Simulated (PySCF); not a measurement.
# GeHF (SMILES [F][GeH]) at 5 levels

Aim: a comparison of 5 runs (HF/STO-3G, HF/3-21G, HF/aug-cc-pVDZ, PBE0/def2-SVP, B3LYP/6-31G*) of GeHF. Input form: a Python script.

Program for the calculation: PySCF 2.14.0.

### Step 1. The structure to begin with

GeHF has 3 atoms, charge 0, and is taken as a singlet. As SMILES, `[F][GeH]`. The shape is that of a PBE0-D4/def2-TZVP optimisation.

Bond lengths: F1–Ge2 1.757 Å, Ge2–H3 1.609 Å. Angles: F1–Ge2–H3 94.2°.

### Step 2. Energy and forces at HF/STO-3G (run 1)

Contents of input.xyz:

```xyz
3

F      0.672100     1.012600     0.469700
Ge    -0.657900     0.195200    -0.335600
H     -0.025200    -1.272700    -0.147400
```

Contents of job.py:

```python
# [F][GeH]
from pyscf import gto, scf

molecule = gto.M(
    atom='input.xyz',
    charge=0,
    basis='sto-3g',
    max_memory=1860,
    spin=0,
    verbose=3,
)

mf = scf.RHF(molecule)
mf.conv_tol = 1e-10
mf.kernel()
if not mf.converged:
    mf = mf.newton().run(mf.mo_coeff, mf.mo_occ)

etot = mf.e_tot
print(f'total energy: {etot:.8f} hartree')
grad = mf.nuc_grad_method().kernel()
dip = mf.dip_moment()
pop, q = mf.mulliken_pop()
```

Launch:

```bash
OMP_NUM_THREADS=1 python job.py
```

What it wrote:

```text
converged SCF energy = -2150.31454495446
total energy: -2150.31454495 hartree
--------------- RHF gradients ---------------
         x                y                z
0 F     0.0406517913     0.0285138968     0.0249847107
1 Ge    -0.0548545552     0.0118574615    -0.0284305478
2 H     0.0142027638    -0.0403713583     0.0034458370
----------------------------------------------
Dipole moment(X, Y, Z, Debye): -0.45437, -0.45414, -0.29347
 ** Mulliken pop  **
pop of  0 F 1s            1.99932
pop of  0 F 2s            1.96263
pop of  0 F 2px           1.68215
pop of  0 F 2py           1.87714
pop of  0 F 2pz           1.78902
pop of  1 Ge 1s           1.99999
pop of  1 Ge 2s           1.99961
pop of  1 Ge 3s           1.99907
pop of  1 Ge 4s           1.75499
pop of  1 Ge 2px          1.99961
pop of  1 Ge 2py          1.99958
pop of  1 Ge 2pz          1.99950
pop of  1 Ge 3px          1.98127
pop of  1 Ge 3py          1.97998
pop of  1 Ge 3pz          1.97485
pop of  1 Ge 4px          0.75960
pop of  1 Ge 4py          0.74555
pop of  1 Ge 4pz          0.32133
pop of  1 Ge 3dxy         1.98938
pop of  1 Ge 3dyz         1.99750
pop of  1 Ge 3dz^2        1.99617
pop of  1 Ge 3dxz         1.99487
pop of  1 Ge 3dx2-y2      1.99449
pop of  2 H 1s            1.20242
 ** Mulliken atomic charges  **
charge of    0F =     -0.31025
charge of    1Ge =      0.51268
charge of    2H =     -0.20242
```

It took 5.1 s on 1 thread of Intel Xeon at 2.50GHz (Skylake/Cascade Lake), shared host; peak memory 0.12 GiB.

### Step 3. Energy and forces at HF/3-21G (run 2)

Contents of job.py:

```python
from pyscf import gto, scf

system = gto.Mole()
system.atom = [
    ('F', (0.672100, 1.012600, 0.469700)),
    ('Ge', (-0.657900, 0.195200, -0.335600)),
    ('H', (-0.025200, -1.272700, -0.147400)),
]
system.max_memory = 1860
system.verbose = 3
system.basis = '3-21g'
system.build()

mf = scf.RHF(system)
mf.conv_tol = 1e-10
mf.kernel()
if not mf.converged:
    mf = mf.newton().run(mf.mo_coeff, mf.mo_occ)

etot = mf.e_tot
print(f'total energy: {etot:.8f} hartree')
grad = mf.nuc_grad_method().kernel()
dip = mf.dip_moment()
pop, q = mf.mulliken_pop()
```

Launch:

```bash
OMP_NUM_THREADS=1 python job.py
```

What it wrote:

```text
converged SCF energy = -2164.82421445574
total energy: -2164.82421446 hartree
--------------- RHF gradients ---------------
         x                y                z
0 F     0.0268779969     0.0133585798     0.0159426075
1 Ge    -0.0298142455    -0.0131892855    -0.0175132863
2 H     0.0029362486    -0.0001692943     0.0015706788
----------------------------------------------
Dipole moment(X, Y, Z, Debye): -1.56318, -0.91332, -0.94151
 ** Mulliken pop  **
pop of  0 F 1s            1.98445
pop of  0 F 2s            0.43845
pop of  0 F 3s            1.54563
pop of  0 F 2px           0.79018
pop of  0 F 2py           0.85153
pop of  0 F 2pz           0.81229
pop of  0 F 3px           1.02051
pop of  0 F 3py           1.06059
pop of  0 F 3pz           1.04890
pop of  1 Ge 1s           1.99986
pop of  1 Ge 2s           1.99839
pop of  1 Ge 3s           1.99785
pop of  1 Ge 4s           0.93632
pop of  1 Ge 5s           0.81867
pop of  1 Ge 2px          1.99803
pop of  1 Ge 2py          1.99811
pop of  1 Ge 2pz          1.99787
pop of  1 Ge 3px          1.98362
pop of  1 Ge 3py          1.98406
pop of  1 Ge 3pz          1.98013
pop of  1 Ge 4px          0.39941
pop of  1 Ge 4py          0.44485
pop of  1 Ge 4pz          0.15369
pop of  1 Ge 5px          0.21198
pop of  1 Ge 5py          0.17494
pop of  1 Ge 5pz          0.08860
pop of  1 Ge 3dxy         1.99466
pop of  1 Ge 3dyz         1.99850
pop of  1 Ge 3dz^2        1.99780
pop of  1 Ge 3dxz         1.99624
pop of  1 Ge 3dx2-y2      1.99768
pop of  2 H 1s            0.41031
pop of  2 H 2s            0.88590
 ** Mulliken atomic charges  **
charge of    0F =     -0.55255
charge of    1Ge =      0.84875
charge of    2H =     -0.29620
```

Run time: 4.5 s. Hardware: 1 thread of Intel Xeon at 2.50GHz (Skylake/Cascade Lake), shared host; peak memory 0.12 GiB.

Runs 3 to 4 aren't shown in full; the table further down has their settings and results.

### Step 4. Energy and forces at B3LYP/6-31G(d) (Cartesian functions) (run 5)

Contents of calc.py:

```python
# [F][GeH]
import pyscf.grad
from pyscf import gto, dft

mol = gto.M(
    atom='''
F    0.672100   1.012600   0.469700
Ge  -0.657900   0.195200  -0.335600
H   -0.025200  -1.272700  -0.147400
''',
    charge=0,
    max_memory=1860,
    cart=True,
    basis='6-31g*',
    verbose=4,
)

myscf = dft.RKS(mol)
myscf.xc = 'b3lyp'
myscf.conv_tol = 1e-10
myscf.grids.level = 5
myscf.kernel()
if not myscf.converged:
    myscf = myscf.newton().run(myscf.mo_coeff, myscf.mo_occ)

energy = myscf.e_tot
print('E(%s) = %.9f' % ('B3LYP', energy))
grad = myscf.Gradients().kernel()
myscf.analyze()
```

Launch:

```bash
OMP_NUM_THREADS=1 python calc.py
```

What it wrote:

```text
PySCF version 2.14.0

[INPUT] num. atoms = 3
[INPUT] num. electrons = 42
[INPUT] charge = 0
[INPUT] spin (= nelec alpha-beta = 2S) = 0
[INPUT] symmetry False subgroup None
[INPUT] Mole.unit = angstrom
[INPUT] Cartesian GTO integrals (6d 10f)
[INPUT] Symbol           X                Y                Z      unit          X                Y                Z       unit  Magmom
[INPUT]  1 F      0.672100000000   1.012600000000   0.469700000000 AA    1.270084928320   1.913536673735   0.887604360708 Bohr   0.0
[INPUT]  2 Ge    -0.657900000000   0.195200000000  -0.335600000000 AA   -1.243250817351   0.368874539515  -0.634192087404 Bohr   0.0
[INPUT]  3 H     -0.025200000000  -1.272700000000  -0.147400000000 AA   -0.047621098339  -2.405054438734  -0.278545630761 Bohr   0.0

nuclear repulsion = 99.212640404302
number of shells = 20
number of NR pGTOs = 132
number of NR cGTOs = 52
basis = 6-31g*
ecp = {}

[... 69 lines left out ...]
Two-electron Energy =                  955.081422104568333
[... 7 lines left out ...]
MO #4   energy= -44.3624112622745  occ= 2
[... 5 lines left out ...]
MO #10  energy= -4.4258619796523   occ= 2
[... 5 lines left out ...]
MO #16  energy= -1.12252821546016  occ= 2
[... 5 lines left out ...]
MO #22  energy= -0.107286432597547 occ= 0
[... 5 lines left out ...]
MO #28  energy= 0.243461758464877  occ= 0
[... 5 lines left out ...]
MO #34  energy= 0.9560657080917    occ= 0
[... 5 lines left out ...]
MO #40  energy= 1.86512985214697   occ= 0
[... 5 lines left out ...]
MO #46  energy= 3.29184723715383   occ= 0
[... 5 lines left out ...]
MO #52  energy= 86.6553857099231   occ= 0
[... 19 lines left out ...]
pop of  1 Ge 3s           1.66487
pop of  1 Ge 4s           0.64948
pop of  1 Ge 5s           0.00622
pop of  1 Ge 2px          2.00000
pop of  1 Ge 2py          2.00000
pop of  1 Ge 2pz          2.00000
pop of  1 Ge 3px          1.99992
pop of  1 Ge 3py          1.99993
pop of  1 Ge 3pz          1.99988
pop of  1 Ge 4px          0.61592
pop of  1 Ge 4py          0.75785
pop of  1 Ge 4pz          0.26070
pop of  1 Ge 5px          0.00696
pop of  1 Ge 5py          0.00957
pop of  1 Ge 5pz          0.00253
pop of  1 Ge 3dxx         1.86212
pop of  1 Ge 3dxy         1.99921
pop of  1 Ge 3dxz         1.99933
pop of  1 Ge 3dyy         1.86210
pop of  1 Ge 3dyz         1.99938
pop of  1 Ge 3dzz         1.86575
pop of  1 Ge 4dxx         0.00300
pop of  1 Ge 4dxy         0.00339
pop of  1 Ge 4dxz         0.00259
pop of  1 Ge 4dyy         0.00404
pop of  1 Ge 4dyz         0.00152
pop of  1 Ge 4dzz         0.00309
pop of  1 Ge 5dxx         0.00166
pop of  1 Ge 5dxy         0.00130
pop of  1 Ge 5dxz         0.00104
pop of  1 Ge 5dyy         0.00191
pop of  1 Ge 5dyz         0.00067
pop of  1 Ge 5dzz         0.00180
pop of  2  H 1s           1.07513
pop of  2  H 2s           0.00228
 ** Mulliken atomic charges  **
charge of    0F =     -0.40225
charge of    1Ge =      0.47966
charge of    2H =     -0.07741
Dipole moment(X, Y, Z, Debye): -1.24448, -0.79131, -0.75630
```

Wall time 26 s (1 thread of Intel Xeon at 2.50GHz (Skylake/Cascade Lake), shared host); peak memory 0.53 GiB.

### Step 5. The series

```
run                               level  integration grid  Cartesian functions   energy (Eh)  dipole moment (D)  HOMO energy (eV)  LUMO energy (eV)  wall time
  1                           HF/STO-3G                 –                   no  -2150.314545               0.71             -6.48              4.88      5.1 s
  2                            HF/3-21G                 –                   no  -2164.824214               2.04             -9.48              0.43      4.5 s
  3                      HF/aug-cc-pVDZ                 –                   no  -2175.375173               2.12             -9.84             -0.08       18 s
  4                       PBE0/def2-SVP                 5                   no  -2176.742480               1.78             -7.13             -2.74       20 s
  5  B3LYP/6-31G* (Cartesian functions)                 5                  yes  -2177.210059               1.66             -6.89             -2.92       26 s
```

### Step 6. Summary of results

```
                       quantity           value
            run 5: total energy  -2177.21006 Eh
           run 5: dipole moment          1.66 D
             run 5: HOMO energy        -6.89 eV
             run 5: LUMO energy        -2.92 eV
           run 5: HOMO–LUMO gap         3.97 eV
run 5: largest force on an atom      0.257 eV/Å
```

The dipole moment (its size) runs from 0.71 D (HF/STO-3G) to 2.12 D (HF/aug-cc-pVDZ). The HOMO–LUMO gap runs from 3.97 eV (B3LYP/6-31G*) to 11.36 eV (HF/STO-3G). The two ends differ in method and basis. Totals of different functionals can't be ranked against each other. In run 1 the basis is minimal, so the values are rough. All runs together took 74 s, the longest 26 s.
